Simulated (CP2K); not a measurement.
# AlClOF (SMILES [O][Al]([F])[Cl]) at PM3

Aim: the vertical ionisation energy of AlClOF at PM3, from 2 runs. 

The results are computed with CP2K 2026.2.

4 further runs of the same task are left out: 3 that didn't finish, 1 set aside as unsound or not needed. Runs told in other sessions of the task aren't counted.

### 1 The molecule

The species is AlClOF (4 atoms), meant as a doublet with charge 0. SMILES: `[O][Al]([F])[Cl]`. Geometry: relaxed at PBE0-D4/def2-TZVP.

Bond lengths: O1–Al2 1.724 Å, Al2–F3 1.632 Å, Al2–Cl4 2.063 Å. Angles: O1–Al2–F3 118.6°, O1–Al2–Cl4 118.4°, F3–Al2–Cl4 122.9°.

### 2 The energy at PM3

Contents of gas.inp:

```
&GLOBAL
   PROJECT_NAME gas
   RUN_TYPE ENERGY
   PRINT_LEVEL MEDIUM
&END GLOBAL
&FORCE_EVAL
   METHOD QUICKSTEP
   &DFT
      CHARGE 0
      MULTIPLICITY 2
      LSD T
      # Quickstep
      &QS
         METHOD PM3
         EPS_DEFAULT 1.0E-10
         &SE
            &COULOMB
               CUTOFF [angstrom] 50
               RC_RANGE [angstrom] 0
            &END COULOMB
            &EXCHANGE
               CUTOFF [angstrom] 50
               RC_RANGE [angstrom] 0
            &END EXCHANGE
         &END SE
      &END QS
      &POISSON
         PERIODIC NONE
         POISSON_SOLVER ANALYTIC
      &END POISSON
      # self-consistent field
      &SCF
         SCF_GUESS ATOMIC
         EPS_SCF 1.0E-07
         MAX_SCF 30
         &OT ON
            MINIMIZER DIIS
            PRECONDITIONER FULL_ALL
         &END OT
         &OUTER_SCF
            EPS_SCF 1.0E-07
            MAX_SCF 10
         &END OUTER_SCF
      &END SCF
      # extra output
      &PRINT
         &MOMENTS
            PERIODIC F
            REFERENCE COM
            MAX_MOMENT 1
         &END MOMENTS
         &MO_CUBES
            NLUMO 3
            NHOMO -1
            WRITE_CUBE F
         &END MO_CUBES
         &HIRSHFELD OFF
         &END HIRSHFELD
      &END PRINT
   &END DFT
   # structure
   &SUBSYS
      &CELL
         ABC [angstrom] 10.3 10.8 10.3
         PERIODIC NONE
      &END CELL
      &COORD
         O      0.993300     0.591700     1.294800
         Al     0.061900    -0.095200     0.016700
         F      0.278100    -1.671200    -0.348900
         Cl    -1.277700     1.114400    -0.982900
      &END COORD
      &TOPOLOGY
         &CENTER_COORDINATES
         &END CENTER_COORDINATES
      &END TOPOLOGY
   &END SUBSYS
&END FORCE_EVAL
```

Launch:

```bash
$ OMP_NUM_THREADS=1 cp2k.psmp gas.inp > gas.out
```

The log of the run (excerpt; [...] marks lines left out):

```text
CP2K| version string:                                       CP2K version 2026.2
[...]
 GLOBAL| Method name                                                        CP2K
[...]
 GLOBAL| Run type                                                         ENERGY
[...]
                             - Atoms:                                          4
[...]
                             - Spherical basis functions:                     16
[...]
 Number of electrons:                                                         12
[...]
     1 OT DIIS     0.15E+00    0.0     0.19783297       -37.9404014588 -3.79E+01
[...]
    19 OT DIIS     0.15E+00    0.0     0.00000009       -40.5589505982 -1.00E-12
  *** SCF run converged in    19 steps ***
  Core-core repulsion energy [eV]:                            929.15046719104112
  Core Hamiltonian energy [eV]:                             -1825.39203099600604
  Two-electron integral energy [eV]:                         -414.84721948314245
  Electronic energy [eV]:                                   -2032.81564073757727
  Total energy [eV]:                                        -1103.66517354653615
  Atomic reference energy [eV]:                              1097.02509449912782
  Heat of formation [kcal/mol]:                              -153.12387261232607
[...]
 SE_DIPOLE| Moment [Debye]         -0.60036663       0.82416861      -0.34031154
 SE_DIPOLE| Derivative [a.u.]       0.00000000       0.00000000       0.00000000
 *** WARNING in qs_scf_post_se.F:140 :: Printing of MO cube files not ***
 *** implemented for Semi-Empirical method.                           ***
 ENERGY| Total FORCE_EVAL ( QS ) energy [hartree]            -40.558950598193107
[...]
```

Wall time 0.97 s (1 thread of Arm Neoverse V1, shared host).

### 3 The singlet cation at the same level

Contents of molecule.inp:

```
&GLOBAL
   PROJECT_NAME molecule
   RUN_TYPE ENERGY
   PRINT_LEVEL MEDIUM
&END

&FORCE_EVAL
   METHOD QUICKSTEP
   &DFT
      CHARGE 1
      MULTIPLICITY 1
      ! Quickstep
      &QS
         METHOD PM3
         EPS_DEFAULT 1.0E-10
         &SE
            &COULOMB
               CUTOFF [angstrom] 50
               RC_RANGE [angstrom] 0
            &END
            &EXCHANGE
               CUTOFF [angstrom] 50
               RC_RANGE [angstrom] 0
            &END
         &END
      &END
      &POISSON
         PERIODIC NONE
         POISSON_SOLVER ANALYTIC
      &END
      ! self-consistent field
      &SCF
         SCF_GUESS ATOMIC
         EPS_SCF 1.0E-07
         MAX_SCF 30
         &OT ON
            MINIMIZER DIIS
            PRECONDITIONER FULL_ALL
         &END
         &OUTER_SCF
            EPS_SCF 1.0E-07
            MAX_SCF 10
         &END
      &END
      &PRINT
         &MOMENTS
            PERIODIC F
            REFERENCE COM
            MAX_MOMENT 1
         &END
         &MO_CUBES
            NLUMO 3
            NHOMO -1
            WRITE_CUBE F
         &END
         &HIRSHFELD OFF
         &END
      &END
   &END
   &SUBSYS
      &CELL
         ABC [angstrom] 10.3 10.8 10.3
         PERIODIC NONE
      &END
      &COORD
         O      0.993300     0.591700     1.294800
         Al     0.061900    -0.095200     0.016700
         F      0.278100    -1.671200    -0.348900
         Cl    -1.277700     1.114400    -0.982900
      &END
      &TOPOLOGY
         &CENTER_COORDINATES
         &END
      &END
   &END
&END
```

Launch:

```bash
$ OMP_NUM_THREADS=1 cp2k.psmp -i molecule.inp > molecule.out 2>&1
```

The log of the run (excerpt; [...] marks lines left out):

```text
CP2K| version string:                                       CP2K version 2026.2
[...]
 GLOBAL| Method name                                                        CP2K
[...]
 GLOBAL| Run type                                                         ENERGY
[...]
                             - Atoms:                                          4
[...]
                             - Spherical basis functions:                     16
[...]
 Number of electrons:                                                         22
[...]
     1 OT DIIS     0.15E+00    0.0     0.45119242       -37.3013361604 -3.73E+01
[...]
    10 OT DIIS     0.15E+00    0.0     0.00000009       -40.0953665730 -1.04E-11
  *** SCF run converged in    10 steps ***
  Core-core repulsion energy [eV]:                            929.15046719104112
  Core Hamiltonian energy [eV]:                             -1766.64619447295900
  Two-electron integral energy [eV]:                         -507.10936680841525
  Electronic energy [eV]:                                   -2020.20087787716648
  Total energy [eV]:                                        -1091.05041068612536
  Atomic reference energy [eV]:                              1097.02509449912782
  Heat of formation [kcal/mol]:                               137.77949276645944
[...]
 SE_DIPOLE| Moment [Debye]         -0.66036404      -1.66442679      -1.35550913
 SE_DIPOLE| Derivative [a.u.]       0.00000000       0.00000000       0.00000000
 *** WARNING in qs_scf_post_se.F:140 :: Printing of MO cube files not ***
 *** implemented for Semi-Empirical method.                           ***
 ENERGY| Total FORCE_EVAL ( QS ) energy [hartree]            -40.095366572959072
[...]
```

Wall time 0.81 s (1 thread of Arm Neoverse V1, shared host).

### 4 Outcome

At PM3:

| quantity | value |
| --- | --- |
| doublet AlClOF: total energy | -40.55895 Eh |
| doublet AlClOF: dipole moment | 1.07 D |
| doublet AlClOF: heat of formation | -153.1 kcal/mol |
| singlet cation: total energy | -40.09537 Eh |
| singlet cation: heat of formation | 137.8 kcal/mol |
| vertical ionisation energy (to the singlet cation) | 12.615 eV |

What this shows: Removing an electron at fixed nuclei costs 12.61 eV (1217 kJ/mol). Only the singlet of the ionised species was computed; a triplet could lie lower.
